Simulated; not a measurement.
# Te7As4C: the cost of one run

Computed with an electronic-structure code (DFT PBEsol, scalar-relativistic, plane waves, PAW, unless a step's input says otherwise).

2 further runs of the same task are left out: 2 set aside as unsound or not needed.

## 1. The structure to begin with

The structure is trigonal, space group P-3m1 (No. 164). Conventional cell: a = 4.255 Å, b = 4.255 Å, c = 23.368 Å, α = 90.00°, β = 90.00°, γ = 120.00°. Ge (site symmetry -3m) is surrounded by 6 Te at 2.96 Å. Sb (site symmetry 3m) has 6 Te at 3.00 to 3.14 Å as nearest neighbours. Sb (site symmetry 3m) is surrounded by 6 Te at 2.99 to 3.16 Å. Around Te (site symmetry 3m) lie 3 Sb at 3.00 Å. Te (site symmetry 3m) has 3 Sb at 2.99 Å as nearest neighbours. Around Te (site symmetry 3m) lie 3 Ge at 2.96 Å and 3 Sb at 3.16 Å. Te (site symmetry -3m) is surrounded by 6 Sb at 3.14 Å.

Structure file:

```cif
data_structure
_symmetry_space_group_name_H-M 'P-3m1'
_symmetry_Int_Tables_number 164
_cell_length_a 4.2546
_cell_length_b 4.2546
_cell_length_c 23.3676
_cell_angle_alpha 90.000
_cell_angle_beta 90.000
_cell_angle_gamma 120.000
_cell_volume 366.33
loop_
_atom_site_label
_atom_site_type_symbol
_atom_site_symmetry_multiplicity
_atom_site_Wyckoff_symbol
_atom_site_fract_x
_atom_site_fract_y
_atom_site_fract_z
_atom_site_occupancy
Ge1 Ge 1 b 0.00000 0.00000 0.50000 1
Sb1 Sb 2 d 0.66667 0.33333 0.91597 1
Sb2 Sb 2 d 0.33333 0.66667 0.34430 1
Te1 Te 2 d 0.33333 0.66667 0.84264 1
Te2 Te 2 c 0.00000 0.00000 0.72882 1
Te3 Te 2 d 0.66667 0.33333 0.42917 1
Te4 Te 1 a 0.00000 0.00000 0.00000 1
```

It goes back to an entry of the Materials Project.

This cell was relaxed beforehand with the same method: volume 30.53 Å³/atom, gap on the mesh none (metal).

## 2. The substitution Ge → C, Sb → As

Te7As4C starts from the relaxed positions of GeSb4Te7, with all lengths scaled by 0.949, a guess from tabulated radii.

## 3. Probe: one point at the start (Te7As4C)

The input, input.yaml:

```yaml
crystal:
  lattice:
    - [4.0358832789, 0.0, 0.0]
    - [-2.0179416395, 3.4951774463, 0.0]
    - [0.0, 0.0, 22.1661484238]
  atoms:
    - { symbol: C, position: [0.0, 0.0, 0.5] }
    - { symbol: As, position: [0.6666666667, 0.3333333333, 0.9159719092] }
    - { symbol: As, position: [0.3333333333, 0.6666666667, 0.3442998528] }
    - { symbol: As, position: [0.3333333333, 0.6666666667, 0.0840280908] }
    - { symbol: As, position: [0.6666666667, 0.3333333333, 0.6557001472] }
    - { symbol: Te, position: [0.3333333333, 0.6666666667, 0.8426438083] }
    - { symbol: Te, position: [0.6666666667, 0.3333333333, 0.1573561917] }
    - { symbol: Te, position: [0.0, 0.0, 0.7288187782] }
    - { symbol: Te, position: [0.6666666667, 0.3333333333, 0.4291742601] }
    - { symbol: Te, position: [0.3333333333, 0.6666666667, 0.5708257399] }
    - { symbol: Te, position: [0.0, 0.0, 0.0] }
    - { symbol: Te, position: [0.0, 0.0, 0.2711812218] }
basis:
  ecutwfc: 420
kpoints:
  mp_grid: { grid: [6, 6, 1] }
hamiltonian:
  xc: pbesol
scf:
  occupations: { method: gaussian, width: 0.1 }
output:
  forces: true
  stress: true
  eigenvalues: true
```

Launch:

```
$ dft run input.yaml --threads 2 --pin off --max-ram 5120MiB --backend cpu --events-out ev --progress --plain --runs-dir out
```

What time and memory should one allow on 2 threads of Arm Neoverse V2, shared host?

About 7.8 s, with a peak of 0.76 GiB.
